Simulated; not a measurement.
# K2BrCl: the cost of one run

Computed with an electronic-structure code (DFT PBE, scalar-relativistic, plane waves, PAW, unless a step's input says otherwise).

### Step 1. The system as given

Symmetry: R-3m, No. 166, trigonal system. The conventional cell has a = 4.561 Å, b = 4.561 Å, c = 22.399 Å, α = 90.00°, β = 90.00°, γ = 120.00°. K (site symmetry 3m) has 3 Cl at 3.18 Å and 3 Br at 3.28 Å as nearest neighbours. Br (site symmetry -3m) is surrounded by 6 K at 3.28 Å. Cl (site symmetry -3m) has 6 K at 3.18 Å as nearest neighbours.

As a file:

```cif
data_structure
_symmetry_space_group_name_H-M 'P 1'
_symmetry_Int_Tables_number 1
_cell_length_a 4.5613
_cell_length_b 4.5613
_cell_length_c 7.9172
_cell_angle_alpha 73.258
_cell_angle_beta 73.258
_cell_angle_gamma 60.000
_cell_volume 134.53
loop_
_atom_site_label
_atom_site_type_symbol
_atom_site_fract_x
_atom_site_fract_y
_atom_site_fract_z
_atom_site_occupancy
K1 K 0.25381 0.25381 0.23857 1
K2 K 0.74619 0.74619 0.76143 1
Br1 Br 0.50000 0.50000 0.50000 1
Cl1 Cl 0.00000 0.00000 0.00000 1
```

The structure comes from the Materials Project (structure only).

### Step 2. Ground state at the listed geometry

File input.yaml:

```yaml
crystal:
  lattice:
    - [-2.280633392, 3.9501729084, 0.0]
    - [-4.561266784, 0.0, 0.0]
    - [-2.280633392, 1.3167243028, 7.4664346505]
  atoms:
    - { symbol: K, position: [0.25380931, 0.25380931, 0.23857207] }
    - { symbol: K, position: [0.74619069, 0.74619069, 0.76142793] }
    - { symbol: Br, position: [0.5, 0.5, 0.5] }
    - { symbol: Cl, position: [0.0, 0.0, 0.0] }
basis:
  ecutwfc: 420
  fft_grid_basis: typed
kpoints:
  mp_grid: { grid: [9, 9, 8] }
hamiltonian:
  xc: pbe
  pseudopotentials: { kind: paw }
scf:
  occupations: { method: gaussian, width: 0.05 }
output:
  forces: true
  stress: true
  eigenvalues: true
  bader: true
  write_density: true
  volumetric_format: npy
  elf: true
```

Run with:

```sh
$ dft run input.yaml --threads 1 --pin off --max-ram 2560MiB --backend cpu --events-out ev --progress --plain --runs-dir out
```

**Question.** How long does this run take on 1 thread of Arm Neoverse N1, shared host, and how much memory does it need?

About 80 s, with a peak of 0.61 GiB.
